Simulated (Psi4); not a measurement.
**wB97X-V/aug-cc-pVDZ run of BBrF2 (SMILES FB(F)Br)**

Aim: the vertical singlet–triplet gap of BBrF2 at wB97X-V/aug-cc-pVDZ, from 2 runs. 

The results are computed with Psi4 1.11.

1 further run of the same task is left out (it didn't finish). Runs told in other sessions of the task aren't counted.

## (1) The structure to begin with

The species is BBrF2 (4 atoms), meant as a singlet with charge 0. As SMILES, `FB(F)Br`. Geometry: relaxed at PBE0-D4/def2-TZVP.

Bond lengths: F1–B2 1.309 Å, B2–F3 1.309 Å, B2–Br4 1.903 Å. Angles: F1–B2–F3 119.2°, F1–B2–Br4 120.4°, F3–B2–Br4 120.4°.

## (2) A single-point energy at wB97X-V/aug-cc-pVDZ

Input file bbrf2.xyz:

```xyz
4
BBrF2
F     -0.215650    -1.366490    -0.109870
B     -0.127940    -0.063330    -0.022770
F     -1.212420     0.659630    -0.144250
Br     1.556010     0.770190     0.276890
```

Input file bbrf2_ase.py:

```python
import numpy as np
from ase.calculators.psi4 import Psi4
from ase.io import read

a = read('bbrf2.xyz')
calc = Psi4(atoms=a, method='wb97x-v', basis='aug-cc-pVDZ', memory='2200MB', num_threads=1, charge=0, multiplicity=1, label='bbrf2', reference='rks')
calc.psi4.set_options({'puream': True, 'e_convergence': 1e-09, 'd_convergence': 1e-08, 'scf_type': 'pk', 'dft_radial_points': 99, 'dft_spherical_points': 590})
a.calc = calc

print(f'energy: {a.get_potential_energy():.6f} eV')
```

Started as:

```bash
$ python bbrf2_ase.py
```

bbrf2.dat:

```text
[...]
  Running in c1 symmetry.
[...]
  Nuclear repulsion =  222.994940053662901
[...]
  Multiplicity = 1
[...]
  Nalpha       = 29
  Nbeta        = 29
[...]
    Number of basis functions: 105
[...]
   @RKS iter   1: -2798.36003236615625   -1.76039e+00   7.12425e-03 ADIIS/DIIS
[...]
   @RKS iter  11: -2798.53376951285009   -8.18545e-12   5.44445e-09 DIIS
[...]
    Orbital Energies [Eh]
    ---------------------
    Doubly Occupied:
       1A   -482.703369     2A    -62.581863     3A    -56.387888
       4A    -56.385817     5A    -56.385269     6A    -24.831296
       7A    -24.831276     8A     -8.837775     9A     -7.033212
      10A     -6.665870    11A     -6.657807    12A     -6.655916
      13A     -2.784307    14A     -2.782167    15A     -2.780737
      16A     -2.774368    17A     -2.774297    18A     -1.409033
      19A     -1.379549    20A     -0.942709    21A     -0.731511
      22A     -0.687246    23A     -0.643943    24A     -0.642862
      25A     -0.580577    26A     -0.567892    27A     -0.508347
      28A     -0.433562    29A     -0.422966
[...]
  @RKS Final Energy: -2798.53376951285009
   => Energetics <=
    Nuclear Repulsion Energy =            222.9949400536629014
    One-Electron Energy =               -4336.7118042409811096
    Two-Electron Energy =                1404.3827886980031963
    DFT Exchange-Correlation Energy =     -89.4414552496411375
    Empirical Dispersion Energy =           0.0000000000000000
    VV10 Nonlocal Energy =                  0.2417612261061696
    Total Energy =                      -2798.5337695128500854
[...]
 Multipole Moments:
 ------------------------------------------------------------------------------------
     Multipole            Electronic (a.u.)      Nuclear  (a.u.)        Total (a.u.)
 ------------------------------------------------------------------------------------
 L = 1.  Multiply by 2.5417464519 to convert [e a0] to [Debye]
 Dipole X            :          3.4043364           -3.3408945            0.0634419
 Dipole Y            :          1.6850544           -1.6536659            0.0313885
 Dipole Z            :          0.6057895           -0.5945056            0.0112839
 Magnitude           :                                                    0.0716759
[...]
```

Standard output:

```text
energy: -76151.982704 eV
```

Run time: 64 s. Hardware: 1 thread of Intel Xeon Platinum 8375C at 2.90GHz (Ice Lake), shared host; peak memory 1.4 GiB.

## (3) The triplet, same level

Input file job.py:

```python
import psi4

psi4.set_memory(2200000000)
psi4.set_num_threads(1)
psi4.set_output_file('run.log', False)

geom = psi4.geometry("""
0 3
F     -0.40751944    -2.58229185    -0.20762421
B     -0.24177156    -0.11967636    -0.04302906
F     -2.29114175     1.24652004    -0.27259299
Br     2.94043275     1.45544816     0.52324627
units bohr
symmetry c1
""")

psi4.set_options({
    'reference': 'uks',
    'puream': True,
    'e_convergence': 1e-09,
    'd_convergence': 1e-08,
    'scf_type': 'pk',
    'dft_radial_points': 99,
    'dft_spherical_points': 590,
    'maxiter': 100,
})

e_tot, wfn = psi4.energy('wb97x-v/aug-cc-pVDZ', return_wfn=True)
print('E =', round(e_tot, 9))
for k, v in sorted(psi4.core.scalar_variables().items()):
    print(f'{k:45s} {v:18.10f}')
```

Started as:

```bash
$ python job.py
```

run.log:

```text
[...]
  Running in c1 symmetry.
[...]
  Nuclear repulsion =  222.994940131163503
[...]
  Multiplicity = 3
[...]
  Nalpha       = 30
  Nbeta        = 28
[...]
    Number of basis functions: 105
[...]
   @UKS iter   1: -2798.12086343483315   -1.52122e+00   6.53376e-03 DIIS/ADIIS
[...]
   @UKS iter  14: -2798.26276690476107   -1.68257e-11   6.28768e-09 DIIS
[...]
   @S^2 Observed:                2.004504460E+00
[...]
    Orbital Energies [Eh]
    ---------------------
    Alpha Occupied:
       1A   -482.818343     2A    -62.693758     3A    -56.503686
       4A    -56.497672     5A    -56.495939     6A    -24.768027
       7A    -24.768002     8A     -8.949187     9A     -6.916233
      10A     -6.784879    11A     -6.768411    12A     -6.761151
      13A     -2.900929    14A     -2.898226    15A     -2.892465
      16A     -2.880820    17A     -2.880359    18A     -1.347787
      19A     -1.319894    20A     -1.034872    21A     -0.685068
      22A     -0.633162    23A     -0.628794    24A     -0.595646
      25A     -0.553115    26A     -0.532380    27A     -0.518336
      28A     -0.508618    29A     -0.506203    30A     -0.160741
    Alpha Virtual:
[...]
  @UKS Final Energy: -2798.26276690476107
   => Energetics <=
    Nuclear Repulsion Energy =            222.9949401311635029
    One-Electron Energy =               -4334.3520272520563594
    Two-Electron Energy =                1402.2913352186633347
    DFT Exchange-Correlation Energy =     -89.4386779865061072
    Empirical Dispersion Energy =           0.0000000000000000
    VV10 Nonlocal Energy =                  0.2416629839744517
    Total Energy =                      -2798.2627669047615200
  UHF NO Occupations:
  HONO-2 :   28  A 1.9990515
  HONO-1 :   29  A 1.0000000
[...]
 Multipole Moments:
 ------------------------------------------------------------------------------------
     Multipole            Electronic (a.u.)      Nuclear  (a.u.)        Total (a.u.)
 ------------------------------------------------------------------------------------
 L = 1.  Multiply by 2.5417464519 to convert [e a0] to [Debye]
 Dipole X            :          4.8411206           -3.3408945            1.5002262
 Dipole Y            :          2.3962325           -1.6536659            0.7425666
 Dipole Z            :          0.8614970           -0.5945056            0.2669914
 Magnitude           :                                                    1.6951012
[...]
```

The script printed:

```text
E = -2798.262766905
CURRENT ENERGY                                  -2798.2627669048
CURRENT REFERENCE ENERGY                        -2798.2627669048
DD SOLVATION ENERGY                                 0.0000000000
DFT FUNCTIONAL TOTAL ENERGY                     -2798.2627669048
DFT TOTAL ENERGY                                -2798.2627669048
DFT VV10 ENERGY                                     0.2416629840
DFT XC ENERGY                                     -89.4386779865
GRID ELECTRONS ALPHA                               30.0000000017
GRID ELECTRONS BETA                                27.9999999974
GRID ELECTRONS TOTAL                               57.9999999991
NUCLEAR REPULSION ENERGY                          222.9949401312
ONE-ELECTRON ENERGY                             -4334.3520272521
PCM POLARIZATION ENERGY                             0.0000000000
PE ENERGY                                           0.0000000000
SCF ITERATION ENERGY                            -2798.2627669048
SCF ITERATIONS                                     14.0000000000
SCF TOTAL ENERGY                                -2798.2627669048
TWO-ELECTRON ENERGY                              1402.2913352187
XC GRID RADIAL POINTS                              99.0000000000
XC GRID SPHERICAL POINTS                          590.0000000000
XC GRID TOTAL POINTS                           227742.0000000000
```

Wall time 82 s (1 thread of Intel Xeon Platinum 8375C at 2.90GHz (Ice Lake), shared host); peak memory 1.4 GiB.

## (4) What came out

At wB97X-V/aug-cc-pVDZ:

| quantity | value |
| --- | --- |
| singlet: total energy | -2798.53377 Eh |
| singlet: dipole moment | 0.18 D |
| singlet: HOMO energy | -11.51 eV |
| singlet: LUMO energy | 1.09 eV |
| singlet: HOMO–LUMO gap | 12.60 eV |
| triplet: total energy | -2798.26277 Eh |
| triplet: dipole moment | 4.31 D |
| triplet: HOMO energy (highest over α and β) | -4.37 eV |
| triplet: ⟨S²⟩ | 2.005 |
| vertical energy of the triplet above the singlet | 7.374 eV |

In words: At this shape the triplet lies 7.37 eV (712 kJ/mol) above the singlet.
